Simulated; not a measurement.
# RuS (P-6m2): further runs, part 2 of 2

The steps go on from the part before.

### 3 Relaxation of cell and atoms, PBE, target pressure 2 GPa, at which the enthalpy is minimised

input.yaml reads:

```yaml
crystal:
  lattice:
    - [3.36896832, 0.0, 0.0]
    - [-1.68448416, 2.91761215, 0.0]
    - [0.0, 0.0, 3.28794617]
  atoms:
    - { symbol: Ru, position: [0.0, 0.0, 0.0] }
    - { symbol: S, position: [0.6666666667, 0.3333333333, 0.5] }
hamiltonian:
  xc: pbe
  pseudopotentials: { kind: paw }
kpoints:
  mp_grid: { grid: [9, 9, 8] }
scf:
  occupations: { method: fermi_dirac, width: 0.05 }
output:
  forces: true
  stress: true
  eigenvalues: true
relax:
  f_tol: 0.01
  max_steps: 40
  cell: { stress_tol: 0.05, p_target: 2.0 }
```

Potentials or basis: built-in PAW.

Command:

```
$ dft run input.yaml --threads 2 --pin off --max-ram 5632MiB --backend cpu --events-out ev --progress --plain --runs-dir out
```

It took 13 s on 2 threads of Arm Neoverse V1, shared host; peak memory 0.33 GiB.

It converged, with:

- Free energy: -6780.3179 eV
- Relaxed volume: 13.96 Å³/atom
- Relaxed cell: a = 3.065 Å, b = 3.065 Å, c = 3.433 Å, α = 90.00°, β = 90.00°, γ = 120.00°
- Space group after relaxing (to 0.05 Å): P-6m2 (No. 187)
- Energy change on relaxing (the enthalpy is what falls): -103.0 meV/atom
- Ionic steps: 7
- Pressure after relaxing: 2.0 GPa
- Band gap on the k mesh: none (metal or under the smearing width)

Step by step:
```tsv
step	energy change (eV)	largest force (eV/Å)	volume (Å³)
1	0.0000	0.0000	32.32
2	-0.1631	0.0000	28.24
3	-0.1819	0.0000	28.42
4	-0.2061	0.0000	27.98
5	-0.2068	0.0000	27.92
6	-0.2070	0.0000	27.93
7	-0.2059	0.0000	27.93
```

Final structure:
```
Ru S
1.0
     3.06486    0.00000    0.00000
    -1.53243    2.65425    0.00000
     0.00000    0.00000    3.43298
Ru S
1 1
Direct
  0.00000 0.00000 0.00000
  0.66667 0.33333 0.50000
```

Levels at points of the mesh, in eV from the Fermi level:
```
            k point  band 7  band 8  band 9  band 10  band 11  band 12  band 13  band 14  band 15
 (0.00, 0.00, 0.00)   -4.32   -3.99   -3.99    -1.38    -1.38     1.22     1.22     3.78     7.31
(0.00, 0.00, -0.50)   -3.47   -3.47   -2.64    -2.64    -1.90     0.92     0.92     7.02     7.99
```

Caveat: the plane-wave basis is chosen anew once the cell has moved, so the energies of steps on either side of that aren't comparable.

### 4 Relaxation of cell and atoms, PBE, target pressure 5 GPa, at which the enthalpy is minimised

Changes to input.yaml since step 3:

```diff
@@ -19,2 +19,6 @@
   eigenvalues: true
+  write_density: true
+  write_potential: true
+  elf: true
+  volumetric_format: npy
 relax:
@@ -22,2 +26,2 @@
   max_steps: 40
-  cell: { stress_tol: 0.05, p_target: 2.0 }
+  cell: { stress_tol: 0.05, p_target: 5.0 }
```

Command:

```
$ dft run input.yaml --threads 2 --pin off --max-ram 5632MiB --backend cpu --events-out ev --progress --plain --runs-dir out
```

It took 13 s on 2 threads of Arm Neoverse V1, shared host; peak memory 0.33 GiB.

Results (log left out):

| Item | Value |
| --- | --- |
| Free energy | -6780.3081 eV |
| Relaxed volume | 13.74 Å³/atom |
| Relaxed cell | a = 3.041 Å, b = 3.041 Å, c = 3.431 Å, α = 90.00°, β = 90.00°, γ = 120.00° |
| Space group after relaxing (to 0.05 Å) | P-6m2 (No. 187) |
| Energy change on relaxing (the enthalpy is what falls) | -98.0 meV/atom |
| Ionic steps | 8 |
| Pressure after relaxing | 5.0 GPa |
| Band gap on the k mesh | none (metal or under the smearing width) |

Step by step:
```tsv
step	energy change (eV)	largest force (eV/Å)	volume (Å³)
1	0.0000	0.0000	32.32
2	-0.1556	0.0000	28.05
3	-0.1725	0.0000	27.89
4	-0.1822	0.0000	27.62
5	-0.1930	0.0000	27.39
6	-0.1974	0.0000	27.48
7	-0.1973	0.0000	27.47
8	-0.1961	0.0000	27.47
```

Final structure:
```xyz
2
Lattice="3.0408 0.0000 0.0000 -1.5204 2.6334 0.0000 0.0000 0.0000 3.4309" Properties=species:S:1:pos:R:3 pbc="T T T"
Ru    0.0000    0.0000    0.0000
S     1.5204    0.8778    1.7155
```

Levels at points of the mesh, in eV from the Fermi level:
```
            k point  band 7  band 8  band 9  band 10  band 11  band 12  band 13  band 14  band 15
 (0.00, 0.00, 0.00)   -4.43   -4.02   -4.02    -1.41    -1.41     1.25     1.25     3.91     7.30
(0.00, 0.00, -0.50)   -3.48   -3.48   -2.71    -2.71    -2.02     0.96     0.96     7.08     8.07
```

Caveat: the plane-wave basis is chosen anew once the cell has moved, so the energies of steps on either side of that aren't comparable.

### 5 Relaxation of cell and atoms, PBE, target pressure 10 GPa, at which the enthalpy is minimised

Changes to input.yaml since step 4:

```diff
@@ -19,6 +19,2 @@
   eigenvalues: true
-  write_density: true
-  write_potential: true
-  elf: true
-  volumetric_format: npy
 relax:
@@ -26,2 +22,2 @@
   max_steps: 40
-  cell: { stress_tol: 0.05, p_target: 5.0 }
+  cell: { stress_tol: 0.05, p_target: 10.0 }
```

Potentials or basis: built-in PAW.

Command:

```
$ dft run input.yaml --threads 2 --pin off --max-ram 5632MiB --backend cpu --events-out ev --progress --plain --runs-dir out
```

What it wrote:

```text
Warning: RAYON_NUM_THREADS=2 ignored (pool sized by the plan → 2); use --threads N
Engine: dft, aarch64-unknown-linux-gnu
Pseudopotentials: kind: paw
Pseudopotential: Ru, paw, valence charge 16, recommended cutoff 420 eV (normal), Ru.paw
Pseudopotential: S, paw, valence charge 6, recommended cutoff 420 eV (normal), S.paw
Functional definition: PBE
  parameter kappa = 0.804
  parameter beta = 0.06672455060314922
  exchange = pbe_x(kappa = kappa, mu = beta*pi^2/3)
  correlation = pbe_c(beta = beta)
Crystal: 2 atoms, lattice volume = 32.318 Å³
[... 164 lines left out ...]
  E_ewald      = -2339.847990
  E_smearing   = -0.014144  (= −TS)
  E_closure    = -0.000000  (closes the sum)
  Σ components = -6780.277091   (vs F -6780.277091, Δ=0.00e0)
--- Forces (eV/Å), atoms counted from 1 ---
  atom   1  Ru     0.00000000    -0.00000000     0.00000000
  atom   2  S      0.00000000    -0.00000000     0.00000000
  max |Σ_I F_I| component: 4.53e-16 eV/Å
--- Stress (GPa, compression-positive) ---
        9.990629       0.000000      -0.000000
        0.000000       9.990629      -0.000000
       -0.000000      -0.000000       9.986088
  P = ⅓ Tr σ = 9.9891 GPa (99.891 kbar)
--- Band table (eV; the first three rows and the last of 60) ---
  k-point 0: bands = ["-54.4035", "-24.5883", "-24.2627", "-24.2627", "1.5033", "13.4739", "14.0225", "14.5545", "14.5545", "17.1736", "17.1736", "19.9312", "19.9312", "22.7424", "25.8992"]
  k-point 1: bands = ["-54.4031", "-24.5979", "-24.2620", "-24.2620", "1.6568", "12.3933", "14.6339", "14.6339", "14.7811", "16.8761", "16.8761", "20.0506", "20.0506", "23.3073", "26.1184"]
  k-point 2: bands = ["-54.4021", "-24.6211", "-24.2605", "-24.2605", "2.0650", "10.9521", "14.8376", "14.8376", "15.5530", "16.3294", "16.3294", "20.0525", "20.0525", "24.4738", "26.6996"]
  k-point 59: bands = ["-54.3683", "-24.5929", "-24.4613", "-24.4472", "4.3961", "10.3927", "11.5951", "12.7520", "15.9065", "17.6600", "18.7954", "20.3051", "20.8382", "22.2605", "22.8521"]
--- Relaxed structure (8 steps of the walk, 8 accepted, 2 SCFs on fresh bases) ---
  F+E_penalty+E_count = -6780.27709127 eV   max|allowed force component| = 1.434e-16 eV/Å   (the final SCF, on the basis selected at the relaxed cell)
  cell:  # Å, volume = 26.8066 Å³
    - [3.0045767274681032, 0.0, 0.0]
    - [-1.5022883637340516, 2.6020397736068914, 0.0]
    - [0.0, 0.0, 3.428816793836341]
  atoms:
    - { symbol: Ru, position: [-3.7007434155248937e-17, 1.3026069133768665e-32, 0.0] }
    - { symbol: S, position: [0.6666666666666666, 0.3333333333333333, 0.5] }
```

Run time: 15 s. Hardware: 2 threads of Arm Neoverse V1, shared host; peak memory 0.33 GiB.

Results:

```
Free energy                                            : -6780.2771 eV
Relaxed volume                                         : 13.40 Å³/atom
Relaxed cell                                           : a = 3.005 Å, b = 3.005 Å, c = 3.429 Å, α = 90.00°, β = 90.00°, γ = 120.00°
Space group after relaxing (to 0.05 Å)                 : P-6m2 (No. 187)
Energy change on relaxing (the enthalpy is what falls) : -82.5 meV/atom
Ionic steps                                            : 10
Pressure after relaxing                                : 10.0 GPa
Band gap on the k mesh                                 : none (metal or under the smearing width)
```

Step by step:
```csv
step,energy change (eV),largest force (eV/Å),volume (Å³)
1,0.0000,0.0000,32.32
2,-0.1526,0.0000,28.02
3,-0.1289,0.0000,27.02
4,-0.1386,0.0000,26.47
5,-0.1547,0.0000,26.68
6,-0.1644,0.0000,26.78
7,-0.1664,0.0000,26.81
8,-0.1650,0.0000,26.81
9,-0.1651,0.0000,26.81
10,-0.1651,0.0000,26.81
```

Final structure:
```
CELL_PARAMETERS angstrom
3.00458 0.00000 0.00000
-1.50229 2.60204 0.00000
0.00000 0.00000 3.42882
ATOMIC_POSITIONS crystal
Ru 0.00000 0.00000 0.00000
S 0.66667 0.33333 0.50000
```

Caveat: the volume moved by over 15 %; the plane-wave basis is chosen anew once the cell has moved, so the energies of steps on either side of that aren't comparable.

### 6 Overview

```tsv
cell	target pressure (GPa)	gap on the mesh (eV)	pressure (GPa)
relaxed	-	none	0.0
relaxed to 2 GPa	2	none	2.0
relaxed to 5 GPa	5	none	5.0
relaxed to 10 GPa	10	none	10.0
```

Alike in all rows: task relaxation of cell and atoms; level PBE; potentials or basis built-in PAW; no spin polarisation; k mesh 9 × 9 × 8; cutoff (eV) 420; smearing fermi-dirac 0.05 eV.

Caveats: the plane-wave basis is chosen anew once the cell has moved, so the energies of steps on either side of that aren't comparable; the volume moved by over 15 % (some runs).

Total energies depend on the potentials used, so only differences within one code and one set of settings carry meaning.
